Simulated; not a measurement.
# CH5Al2ClSn: comparison of dispersion corrections

The task is a comparison of dispersion corrections, for CH5Al2ClSn.

Computed with an electronic-structure code, driven from Python. The levels of theory stand in the script.

## Step 1: Starting point

Bond lengths: Al1–C2 1.954 Å, C2–Al3 1.944 Å, C2–Sn4 2.138 Å, Al3–Sn4 2.683 Å, Sn4–Cl5 2.428 Å, Al1–H6 1.667 Å, Al1–H7 1.560 Å, C2–H8 1.146 Å, Al3–H9 1.589 Å, Sn4–H10 1.676 Å. Angles (14 of 18 angles, heavy atoms first): Al1–C2–Al3 111.9°, Al1–C2–Sn4 115.2°, Al3–C2–Sn4 82.0°, C2–Al3–Sn4 52.1°, C2–Sn4–Al3 45.8°, C2–Sn4–Cl5 113.9°, Al3–Sn4–Cl5 103.3°, Al1–C2–H8 117.4°, Al3–C2–H8 115.2°, Sn4–C2–H8 110.1°, C2–Al1–H6 118.3°, C2–Al1–H7 122.5°, C2–Al3–H9 151.3°, Sn4–Al3–H9 156.4°.

No structure file is read: the coordinates are typed or built in the script.

## Step 2: Script

The input, disp.py:

```python
"""Dispersion corrections for CH5Al2ClSn."""

from dataclasses import dataclass

import dft


@dataclass
class Options:
    basis_set: str = "def2-SVP"


cfg = Options()

GEOMETRY = """
Al   -1.16330    0.02720    1.49530
C     0.54950    0.21630    0.57320
Al    1.01680   -1.38680   -0.42130
Sn    0.43790    1.04530   -1.39410
Cl   -1.70810    0.71560   -2.48060
H    -1.98070    1.41150    1.93550
H    -1.72330   -1.35660    1.94790
H     1.41100    0.69840    1.15540
H     1.48440   -2.90450   -0.47900
H     1.75880    1.48250   -2.32910
"""

system = dft.Crystal.molecule()
for line in GEOMETRY.strip().splitlines():
    symbol, *xyz = line.split()
    system = system.atom(symbol, [float(v) for v in xyz])

setup = system.calculation().basis(gaussian=cfg.basis_set)
for name in ["b3lyp", "pbe"]:
    for correction in ("d3bj", "d4"):
        r = setup.functional(name, dispersion=correction).run(threads=1).report
        print(f"{name:8s} {correction:5s} total {r['free_energy_ev']:.5f} eV, of which dispersion {1000 * r['dispersion']['energy']['ev']:.2f} meV")
```

## Step 3: The calls as engine input

The engine receives this input (first run):

```yaml
crystal:
  periodic: [false, false, false]
  atoms:
    - { symbol: Al, position_ang: [-1.1633, 0.0272, 1.4953] }
    - { symbol: C, position_ang: [0.5495, 0.2163, 0.5732] }
    - { symbol: Al, position_ang: [1.0168, -1.3868, -0.4213] }
    - { symbol: Sn, position_ang: [0.4379, 1.0453, -1.3941] }
    - { symbol: Cl, position_ang: [-1.7081, 0.7156, -2.4806] }
    - { symbol: H, position_ang: [-1.9807, 1.4115, 1.9355] }
    - { symbol: H, position_ang: [-1.7233, -1.3566, 1.9479] }
    - { symbol: H, position_ang: [1.411, 0.6984, 1.1554] }
    - { symbol: H, position_ang: [1.4844, -2.9045, -0.479] }
    - { symbol: H, position_ang: [1.7588, 1.4825, -2.3291] }
basis:
  gaussian:
    orbitals: def2-SVP
hamiltonian:
  xc: b3lyp
  dispersion: d3bj
```

## Step 4: Launch

Command:

```console
> python disp.py
```

The log of the run:

```text
b3lyp    d3bj  total -32659.62874 eV, of which dispersion -562.94 meV
b3lyp    d4    total -32659.57155 eV, of which dispersion -505.75 meV
pbe      d3bj  total -32641.52160 eV, of which dispersion -278.65 meV
pbe      d4    total -32641.55164 eV, of which dispersion -308.69 meV
```

Run time: 36 s. Hardware: 1 thread of Intel Xeon Platinum 8259CL at 2.50GHz (Skylake/Cascade Lake), shared host; peak memory 0.36 GiB.

## Step 5: What changed from run to run

The engine's inputs for the other runs:

Run 2, against run 1:

```diff
@@ -19 +19 @@
-  dispersion: d3bj
+  dispersion: d4
```

Run 3, against run 1:

```diff
@@ -18 +18 @@
-  xc: b3lyp
+  xc: pbe
```

Run 4, against run 1:

```diff
@@ -18,2 +18,2 @@
-  xc: b3lyp
-  dispersion: d3bj
+  xc: pbe
+  dispersion: d4
```

Lines on the test bed's own set-up are left out of the output.

## Step 6: Run by run

The 4 runs, in the order started:

| run | functional | dispersion | energy (eV) | SCF cycles | CPU time (s) |
| --- | --- | --- | --- | --- | --- |
| 1 | b3lyp | d3bj | -32659.6287 | 21 | 8.9 |
| 2 | b3lyp | d4 | -32659.5716 | 21 | 10 |
| 3 | pbe | d3bj | -32641.5216 | 28 | 7.9 |
| 4 | pbe | d4 | -32641.5516 | 28 | 7.7 |

Totals under unlike functionals or potentials can't be compared directly.

## Step 7: Summary of results

| quantity | value |
| --- | --- |
| dispersion energy | -562.94 to -278.65 meV |
| runs compared | 4 |

**Reading.** The dispersion term depends on the functional it is damped for, so it isn't a property of the molecule alone. All 4 runs converged, in 21 to 28 cycles. What to keep in mind:
- The geometry is a force-field or estimated start, not a minimum of this method, and the basis set is short of its limit. D4 holds the three-body term, and d3bj doesn't.
- def2 sets replace the cores of elements past krypton by effective core potentials.
- b3lyp holds the VWN-RPA fit, as in Gaussian; the form of ORCA and Turbomole is b3lyp5.
